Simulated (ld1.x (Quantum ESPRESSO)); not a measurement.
# Molybdenum: generating and testing an ultrasoft potential

Do these settings give a usable potential? It is generated, then checked for transferability, scattering, ghosts and hardness.

The numbers are computed with ld1.x (Quantum ESPRESSO) 7.5 (LDA (PZ), scalar-relativistic, spin-unpolarised reference atom).

### 1 Settings

Typed settings, in words:

```
element                 : molybdenum (Mo, Z = 42)
type                    : ultrasoft
frozen core             : [Ar] 3d10 4s2
valence charge          : 12
reference configuration : 4p6 4d6 5s0 5p0
partial waves           : 5s (bound, empty): rcut 1.75, rcutus 2.35 bohr; 5s channel at 0.65 Ry: rcut 1.75, rcutus 2.35 bohr; 4p (bound): rcut 1.85, rcutus 2.40 bohr; 5p (bound, empty): rcut 1.85, rcutus 2.40 bohr; 4d (bound): rcut 2.15, rcutus 2.90 bohr; 4d channel at 0.55 Ry: rcut 2.15, rcutus 2.90 bohr
local potential         : all-electron potential smoothed inside 2.30 bohr (lloc = -1)
core correction         : a·sin(br)/r model core, default radius (core density twice the valence density)
augmentation charge     : PSQ, inside the norm-conserving radii
```

The outer shells as boxes (Hund's rule for the drawing; the calculation is spin-unpolarised):

```
[Ar] core
3d [↑↓][↑↓][↑↓][↑↓][↑↓]
4s [↑↓]
4p [↑↓][↑↓][↑↓]
4d [↑↓][↑ ][↑ ][↑ ][↑ ]
5s [  ]
5p [  ][  ][  ]
```

The nodes and maxima of the atom's own shells, from an earlier all-electron run, set the scale for the radii.

All-electron outer shells of the reference configuration (LDA (PZ), scalar-relativistic, ld1.x):

```
shell  level (eV)  outermost node (bohr)  outermost maximum (bohr)
   3d     -219.10                      –                      0.32
   4s      -62.33                   0.51                      0.99
   4p      -36.59                   0.52                      1.06
   5s       -3.72                   1.35                      3.00
   4d       -2.52                   0.53                      1.42
   5p       -0.87                   1.56                      4.32
```

### 2 The generation run

Mo.in

```
 &input
   title='Mo', zed=42., rel=1, dft='PZ', iswitch=3,
   config='[Kr] 4d6 5s0 5p0',
   nld=3, rlderiv=3.15, eminld=-5.0, emaxld=5.0, deld=0.02
 /
 &inputp
   pseudotype=3, tm=.true., lloc=-1, rcloc=2.30,
   nlcc=.true.,
   which_augfun='PSQ', rmatch_augfun_nc=.true.,
   file_pseudopw='Mo.UPF', file_wfcaegen='ae.wfc', file_wfcncgen='nc.wfc', file_beta='beta', file_chi='chi', file_wfcusgen='us.wfc'
 /
6
5S  1  0   0.00   0.00  1.75  2.35  0.0
5S  1  0   0.00   0.65  1.75  2.35  0.0
4P  2  1   6.00   0.00  1.85  2.40  0.0
5P  3  1   0.00   0.00  1.85  2.40  0.0
4D  3  2   6.00   0.00  2.15  2.90  0.0
4D  3  2   0.00   0.55  2.15  2.90  0.0
 &test
   configts(1)='4p6 4d6 5s0 5p0'
 /
```

Launch:

```bash
$ ld1.x < Mo.in > Mo.out
```

The output, Mo.out (without the banner and most projector matrices):

```text
     Program LD1 v.7.5
     --------------------------- All-electron run ----------------------------

     Mo
     scalar relativistic calculation

     atomic number is 42.00
     dft =PZ   lsd =0 sic =0 latt =0  beta=0.20 tr2=1.0E-14
     Exchange-correlation= PZ
                           (   1   1   0   0   0   0   0)
     mesh =1229 r(mesh) = 100.71859 a.u. xmin = -7.00 dx = 0.01250
     1 Ry =  13.60569312 eV, c = 137.03599908

     n l     nl                  e(Ry)          e(Ha)          e(eV)
     1 0     1S 1( 2.00)     -1454.7684      -727.3842    -19793.1318
     2 0     2S 1( 2.00)      -205.3735      -102.6867     -2794.2482
     2 1     2P 1( 6.00)      -183.7229       -91.8615     -2499.6775
     3 0     3S 1( 2.00)       -34.7817       -17.3908      -473.2285
     3 1     3P 1( 6.00)       -27.6869       -13.8434      -376.6994
     4 0     4S 1( 2.00)        -4.5809        -2.2905       -62.3264
     4 1     4P 1( 6.00)        -2.6891        -1.3445       -36.5868
     3 2     3D 1(10.00)       -16.1038        -8.0519      -219.1032
     4 2     4D 1( 6.00)        -0.1851        -0.0925        -2.5179
     5 0     5S 1( 0.00)        -0.2734        -0.1367        -3.7203
     5 1     5P 1( 0.00)        -0.0636        -0.0318        -0.8654

     final scf error:  8.9E-15 reached in  28 iterations

     Etot =   -8088.775310 Ry,   -4044.387655 Ha, -110053.394612 eV

     Ekin =    8337.744979 Ry,    4168.872489 Ha,  113440.799522 eV
     Encl =  -19508.622518 Ry,   -9754.311259 Ha, -265428.331238 eV
     Eh   =    3320.715529 Ry,    1660.357764 Ha,   45180.636436 eV
     Exc  =    -238.613300 Ry,    -119.306650 Ha,   -3246.499332 eV

     normalization and overlap integrals

     s(1S/1S) =  1.000000  <r> =   0.0352  <r2> =    0.0017  r(max) =   0.0229
     s(2S/2S) =  1.000000  <r> =   0.1539  <r2> =    0.0279  r(max) =   0.1303
     s(2P/2P) =  1.000000  <r> =   0.1340  <r2> =    0.0219  r(max) =   0.1041
     s(3S/3S) =  1.000000  <r> =   0.4297  <r2> =    0.2116  r(max) =   0.3819
     s(3P/3P) =  1.000000  <r> =   0.4312  <r2> =    0.2165  r(max) =   0.3771
     s(4S/4S) =  1.000000  <r> =   1.1085  <r2> =    1.3959  r(max) =   0.9874
     s(4P/4P) =  1.000000  <r> =   1.2429  <r2> =    1.7788  r(max) =   1.0643
     s(3D/3D) =  1.000000  <r> =   0.4156  <r2> =    0.2078  r(max) =   0.3206
     s(4D/4D) =  1.000000  <r> =   2.1658  <r2> =    6.1228  r(max) =   1.4188
     s(5S/5S) =  1.000000  <r> =   3.6978  <r2> =   15.8108  r(max) =   3.0037
     s(5P/5P) =  1.000000  <r> =   5.6361  <r2> =   37.9100  r(max) =   4.3160

     ------------------------ End of All-electron run ------------------------

     --------------------- Generating US pseudopotential ---------------------

      Generating local potential from pseudized AE potential:
      Matching radius rcloc =   2.3000

      Local pseudo, rcloc= 2.310 Estimated cut-off energy=     4.68 Ry

      Computing core charge for nlcc:

       r > 0.77 : true rho core
       r < 0.77 : rho core = a sin(br)/r    a=  19.38  b=   3.39

      Integrated core pseudo-charge :   7.11
      Wfc-us  5S rcutus= 2.369  Estimated cut-off energy=    21.27 Ry
      Wfc-us  5S rcutus= 2.369  Estimated cut-off energy=     8.23 Ry
      Wfc-us  4P rcutus= 2.429  Estimated cut-off energy=    14.90 Ry
      Wfc-us  5P rcutus= 2.429  Estimated cut-off energy=    28.01 Ry
      Wfc-us  4D rcutus= 2.893  Estimated cut-off energy=    13.90 Ry
      Wfc-us  4D rcutus= 2.893  Estimated cut-off energy=    24.51 Ry

     Q pseudized with Bessel functions
     Expected ecutrho=     111.9474 due to l1=  0   l2=  2

     ------------------- End of pseudopotential generation -------------------

     [... the all-electron block is printed once more ...]


     Computing logarithmic derivative in   3.13804

       Warning: n=1, l=0 expected 0 nodes, found 1
       Setting wfc to zero for this iteration
       (This warning will only be printed once per wavefunction)

       Zero norm: self consistency problem; state:  3 (l=  0, j=0.0)
     Computing logarithmic derivative in   3.13804
     Computing the partial wave expansion
     R is outside the sphere for l=    0 j= 0.00
     R is outside the sphere for l=    0 j= 0.00
     R is outside the sphere for l=    1 j= 0.00
     R is outside the sphere for l=    1 j= 0.00
     R is outside the sphere for l=    2 j= 0.00
     R is outside the sphere for l=    2 j= 0.00

     ---------------------- Testing the pseudopotential ----------------------

     Mo
     scalar relativistic calculation

     atomic number is 42.00   valence charge is 12.00
     dft =PZ   lsd =0 sic =0 latt =0  beta=0.20 tr2=1.0E-14
     mesh =1229 r(mesh) = 100.71859 xmin = -7.00 dx = 0.01250

     n l     nl             e AE (Ry)        e PS (Ry)    De AE-PS (Ry)
     2 1     4P   1( 6.00)       -2.68908       -2.68908       -0.00000
     3 2     4D   1( 6.00)       -0.18506       -0.18506        0.00000
     1 0     5S   1( 0.00)       -0.27344       -0.27344        0.00000
     3 1     5P   1( 0.00)       -0.06361       -0.06361       -0.00000

     eps = 5.8E-15  iter =  5

     Etot =   -8088.775310 Ry,   -4044.387655 Ha, -110053.394612 eV
     Etotps =  -108.026684 Ry,     -54.013342 Ha,   -1469.777913 eV

     Ekin =      14.922036 Ry,       7.461018 Ha,     203.024640 eV
     Encl =    -183.919488 Ry,     -91.959744 Ha,   -2502.352114 eV
     Ehrt =      80.361961 Ry,      40.180980 Ha,    1093.380179 eV
     Ecxc =     -28.462750 Ry,     -14.231375 Ha,    -387.255445 eV
     (Ecc =     -12.870738 Ry,      -6.435369 Ha,    -175.115306 eV)
     Epseu=       9.071557 Ry,       4.535779 Ha,     123.424826 eV

     ---------------------- End of pseudopotential test ----------------------
```

Wall time 1.6 s (1 thread, shared host). This counts the later configuration tests of the new file too.

All-electron and pseudo partial waves u(r) = r·R(r), from the program's wave files:

| r (bohr) | 5s AE | 5s PS | 5p AE | 5p PS |
| --- | --- | --- | --- | --- |
| 0.145 | 0.0637 | 0.2865 | 0.0159 | 0.0311 |
| 0.290 | -0.1530 | 0.5385 | -0.0944 | 0.1172 |
| 0.435 | -0.0798 | 0.7270 | -0.0515 | 0.2382 |
| 0.580 | 0.0984 | 0.8329 | 0.0455 | 0.3664 |
| 0.725 | 0.2222 | 0.8493 | 0.1223 | 0.4728 |
| 0.870 | 0.2563 | 0.7820 | 0.1588 | 0.5343 |
| 1.015 | 0.2179 | 0.6474 | 0.1585 | 0.5383 |
| 1.160 | 0.1354 | 0.4690 | 0.1321 | 0.4853 |
| 1.305 | 0.0325 | 0.2723 | 0.0899 | 0.3869 |
| 1.450 | -0.0744 | 0.0807 | 0.0396 | 0.2623 |
| 1.595 | -0.1756 | -0.0886 | -0.0134 | 0.1326 |
| 1.740 | -0.2662 | -0.2261 | -0.0658 | 0.0151 |
| 1.885 | -0.3440 | -0.3305 | -0.1157 | -0.0801 |
| 2.030 | -0.4086 | -0.4061 | -0.1621 | -0.1511 |
| 2.175 | -0.4606 | -0.4606 | -0.2045 | -0.2027 |
| 2.320 | -0.5011 | -0.5011 | -0.2426 | -0.2426 |
| 2.465 | -0.5313 | -0.5313 | -0.2766 | -0.2766 |
| 2.610 | -0.5525 | -0.5525 | -0.3066 | -0.3066 |
| 2.755 | -0.5659 | -0.5659 | -0.3329 | -0.3329 |
| 2.900 | -0.5728 | -0.5728 | -0.3557 | -0.3557 |
| 3.045 | -0.5741 | -0.5741 | -0.3752 | -0.3752 |
| 3.190 | -0.5707 | -0.5707 | -0.3917 | -0.3917 |
| 3.335 | -0.5634 | -0.5634 | -0.4055 | -0.4055 |
| 3.480 | -0.5531 | -0.5531 | -0.4168 | -0.4168 |
| 3.625 | -0.5402 | -0.5402 | -0.4257 | -0.4257 |
| 3.770 | -0.5253 | -0.5253 | -0.4326 | -0.4326 |

### 3 Configuration tests

Mo.test.in

```
 &input
   title='Mo', zed=42., rel=1, dft='PZ', iswitch=2,
   config='[Kr] 4d6 5s0 5p0'
 /
 &test
   file_pseudo='Mo.UPF', nconf=10,
   configts(1)='4p6 4d6 5s0 5p0',
   configts(2)='4p6 4d5 5s1 5p0',
   configts(3)='4p6 4d5 5s0 5p0',
   configts(4)='4p6 4d4 5s0 5p0',
   configts(5)='4p6 4d4 5s1 5p0',
   configts(6)='4p6 4d4 5s2 5p0',
   configts(7)='4p6 4d5 5s0 5p1',
   configts(8)='4p6 4d2 5s0 5p0',
   configts(9)='4p6 4d6 5s0 5p0', lsdts(9)=1,
   configts(10)='4p6 4d5 5s1 5p0', lsdts(10)=1
 /
```

Launch:

```bash
$ ld1.x < Mo.test.in > Mo.test.out
```

Mo.test.out, the pseudopotential blocks, each with the warnings that came before it:

```text
     Warning: n=1, l=0 expected 0 nodes, found 1
     ---------------------- Testing the pseudopotential ----------------------

     Mo
     scalar relativistic calculation

     atomic number is 42.00   valence charge is 12.00
     dft =PZ   lsd =0 sic =0 latt =0  beta=0.20 tr2=1.0E-14
     mesh =1229 r(mesh) = 100.71859 xmin = -7.00 dx = 0.01250

     n l     nl             e AE (Ry)        e PS (Ry)    De AE-PS (Ry)
     2 1     4P   1( 6.00)       -2.68908       -2.68908       -0.00000
     3 2     4D   1( 6.00)       -0.18506       -0.18506        0.00000
     1 0     5S   1( 0.00)       -0.27344       -0.27344        0.00000
     3 1     5P   1( 0.00)       -0.06361       -0.06361       -0.00000

     eps = 5.8E-15  iter =  5

     Etot =   -8088.775310 Ry,   -4044.387655 Ha, -110053.394612 eV
     Etotps =  -108.026684 Ry,     -54.013342 Ha,   -1469.777913 eV

     Ekin =      14.922036 Ry,       7.461018 Ha,     203.024640 eV
     Encl =    -183.919488 Ry,     -91.959744 Ha,   -2502.352114 eV
     Ehrt =      80.361961 Ry,      40.180980 Ha,    1093.380179 eV
     Ecxc =     -28.462750 Ry,     -14.231375 Ha,    -387.255445 eV
     (Ecc =     -12.870738 Ry,      -6.435369 Ha,    -175.115306 eV)
     Epseu=       9.071557 Ry,       4.535779 Ha,     123.424826 eV

     ---------------------- End of pseudopotential test ----------------------

     BEWARE! Errors in PS-KS equations
     Warning: n=2, l=1 expected 0 nodes, found 1
     Warning: n=3, l=1 expected 1 nodes, found 2
     Warning: n=3, l=2 expected 0 nodes, found 1
     ---------------------- Testing the pseudopotential ----------------------

     Mo
     [...]
     n l     nl             e AE (Ry)        e PS (Ry)    De AE-PS (Ry)
     2 1     4P   1( 6.00)       -2.83621       -2.83621        0.00000
     3 2     4D   1( 5.00)       -0.28925       -0.32584        0.03659  !
     1 0     5S   1( 1.00)       -0.31821       -0.31821        0.00000
     3 1     5P   1( 0.00)       -0.08560       -0.08560        0.00000

     eps = 2.3E-20  iter =  4

     Etot =   -8088.835692 Ry,   -4044.417846 Ha, -110054.216145 eV
     Etotps =   -31.835419 Ry,     -15.917710 Ha,    -433.142944 eV
     dEtot_ae =      -0.060382 Ry
     dEtot_ps =      76.191265 Ry,   Delta E=     -76.251647 Ry

     [...]
     ---------------------- End of pseudopotential test ----------------------

     BEWARE! Errors in PS-KS equations
     ---------------------- Testing the pseudopotential ----------------------

     Mo
     [...]
     n l     nl             e AE (Ry)        e PS (Ry)    De AE-PS (Ry)
     2 1     4P   1( 6.00)       -3.34127       -3.34127        0.00000
     3 2     4D   1( 5.00)       -0.78364       -0.82044        0.03680  !
     1 0     5S   1( 0.00)       -0.74605       -0.74605        0.00000
     3 1     5P   1( 0.00)       -0.44623       -0.44623        0.00000

     eps = 9.3E-22  iter =  4

     Etot =   -8088.307543 Ry,   -4044.153771 Ha, -110047.030311 eV
     Etotps =   -37.020560 Ry,     -18.510280 Ha,    -503.690383 eV
     dEtot_ae =       0.467767 Ry
     dEtot_ps =      71.006124 Ry,   Delta E=     -70.538356 Ry

     [...]
     ---------------------- End of pseudopotential test ----------------------

     BEWARE! Errors in PS-KS equations
     ---------------------- Testing the pseudopotential ----------------------

     Mo
     [...]
     n l     nl             e AE (Ry)        e PS (Ry)    De AE-PS (Ry)
     2 1     4P   1( 6.00)       -4.18173       -4.18173        0.00000
     3 2     4D   1( 4.00)       -1.54772       -1.63352        0.08580  !
     1 0     5S   1( 0.00)       -1.32339       -1.32339        0.00000
     3 1     5P   1( 0.00)       -0.94261       -1.22539        0.28278  !

     eps = 1.1E-19  iter =  4

     Etot =   -8087.153415 Ry,   -4043.576708 Ha, -110031.327610 eV
     Etotps =   -44.495172 Ry,     -22.247586 Ha,    -605.387660 eV
     dEtot_ae =       1.621895 Ry
     dEtot_ps =      63.531512 Ry,   Delta E=     -61.909617 Ry

     [...]
     ---------------------- End of pseudopotential test ----------------------

     BEWARE! Errors in PS-KS equations
     ---------------------- Testing the pseudopotential ----------------------

     Mo
     [...]
     n l     nl             e AE (Ry)        e PS (Ry)    De AE-PS (Ry)
     2 1     4P   1( 6.00)       -3.56493       -3.56493        0.00000
     3 2     4D   1( 4.00)       -0.95358       -1.02812        0.07454  !
     1 0     5S   1( 1.00)       -0.82979       -0.82979        0.00000
     3 1     5P   1( 0.00)       -0.50824       -0.50824        0.00000

     eps = 3.3E-20  iter =  4

     Etot =   -8088.228436 Ry,   -4044.114218 Ha, -110045.954010 eV
     Etotps =   -39.202611 Ry,     -19.601306 Ha,    -533.378699 eV
     dEtot_ae =       0.546874 Ry
     dEtot_ps =      68.824073 Ry,   Delta E=     -68.277199 Ry

     [...]
     ---------------------- End of pseudopotential test ----------------------

     BEWARE! Errors in PS-KS equations
     ---------------------- Testing the pseudopotential ----------------------

     Mo
     [...]
     n l     nl             e AE (Ry)        e PS (Ry)    De AE-PS (Ry)
     2 1     4P   1( 6.00)       -3.02422       -3.02422        0.00000
     3 2     4D   1( 4.00)       -0.42621       -0.49675        0.07054  !
     1 0     5S   1( 2.00)       -0.37345       -0.37345        0.00000
     3 1     5P   1( 0.00)       -0.11384       -0.11384        0.00000

     eps = 3.3E-19  iter =  4

     Etot =   -8088.825501 Ry,   -4044.412751 Ha, -110054.077496 eV
     Etotps =   -33.749984 Ry,     -16.874992 Ha,    -459.191921 eV
     dEtot_ae =      -0.050191 Ry
     dEtot_ps =      74.276700 Ry,   Delta E=     -74.326891 Ry

     [...]
     ---------------------- End of pseudopotential test ----------------------
```

9 tests gave no usable energy difference (4p6 4d5 5s1 5p0; 4p6 4d5 5s0 5p0; 4p6 4d4 5s0 5p0; 4p6 4d4 5s1 5p0; others); the test run stopped with "negative rho".

### 4 Logarithmic derivatives

Taken from the files of the generation run. The phase is arctan(r·u′/u) with u = r·R, unwrapped, with energies in Ry. A pole is an energy at which the radial function vanishes at the test radius. The pseudo phase is shifted by a multiple of π to meet the all-electron one at the reference energy. Levels narrower than the energy grid can be missing from the poles. Left out: s, where the overlap operator is not positive , so their phases aren't trusted. The last column is the largest difference on the grid between −1 and +1 Ry.

| channel | radius (bohr) | reference (Ry) | poles AE | poles PS | window around the reference with phases within 0.05 rad (Ry) | largest difference near zero (rad) |
| --- | --- | --- | --- | --- | --- | --- |
| p | 3.14 | -0.06 | -2.67, 2.16 | -2.67, 1.89 | below 2.1 | 0.020 |
| d | 3.14 | -0.19 | 0.09, 3.97 | 0.09, 3.27 | below 1.4 | 0.002 |

Phases (rad) along the scan:

| E (Ry) | p AE | p PS | d AE | d PS |
| --- | --- | --- | --- | --- |
| -5.00 | 1.421 | 1.421 | 1.429 | 1.428 |
| -4.48 | 1.411 | 1.411 | 1.421 | 1.420 |
| -3.96 | 1.398 | 1.398 | 1.411 | 1.410 |
| -3.44 | 1.380 | 1.380 | 1.399 | 1.398 |
| -2.92 | 1.334 | 1.333 | 1.385 | 1.383 |
| -2.40 | -1.759 | -1.760 | 1.365 | 1.364 |
| -1.88 | -1.808 | -1.809 | 1.337 | 1.335 |
| -1.36 | -1.861 | -1.861 | 1.290 | 1.288 |
| -0.84 | -1.949 | -1.950 | 1.183 | 1.182 |
| -0.32 | -2.152 | -2.153 | 0.213 | 0.212 |
| 0.20 | -2.927 | -2.930 | -1.651 | -1.651 |
| 0.72 | -4.184 | -4.202 | -1.862 | -1.863 |
| 1.24 | -4.526 | -4.548 | -2.167 | -2.180 |
| 1.76 | -4.653 | -4.687 | -3.325 | -3.507 |
| 2.28 | -4.727 | -4.787 | -4.298 | -4.402 |
| 2.80 | -4.785 | -4.927 | -4.537 | -4.616 |
| 3.32 | -4.847 | -5.481 | -4.638 | -4.722 |
| 3.84 | -4.934 | -7.386 | -4.700 | -4.809 |
| 4.36 | -5.116 | -7.678 | -4.749 | -4.919 |
| 4.88 | -5.831 | -7.768 | -4.796 | -5.150 |

### 5 Cutoff and ghost test in a Bessel basis

A separate test, outside the generator: the pseudo-atom's Hamiltonian at the reference potential is diagonalised in spherical Bessel functions j_l(qr) that vanish at 20 bohr, with q² up to the cutoff.

No cutoffs are read. The overlap operator is not positive in s (lowest eigenvalue -0.876), so the test is not defined there. The ghost test is not conclusive.

### 6 What came out

| quantity | value |
| --- | --- |
| cutoffs | not determined |
| bound ghosts | not determined |
| configuration tests | no usable energy difference |
| largest phase difference near zero energy, channels read | 0.020 rad |
| lowest eigenvalue of the overlap (Bessel basis) | -0.876 (s) |
| density cutoff estimated by the generator | 112 Ry |

What this shows: The overlap operator is not positive definite in s, so a plane-wave run would break down once the basis is large enough. No cutoffs are read. Ghosts could not be judged. Near zero energy the phases of the channels with partial waves that could be evaluated agree within 0.020 rad. All of this concerns the isolated atom, not yet a solid.
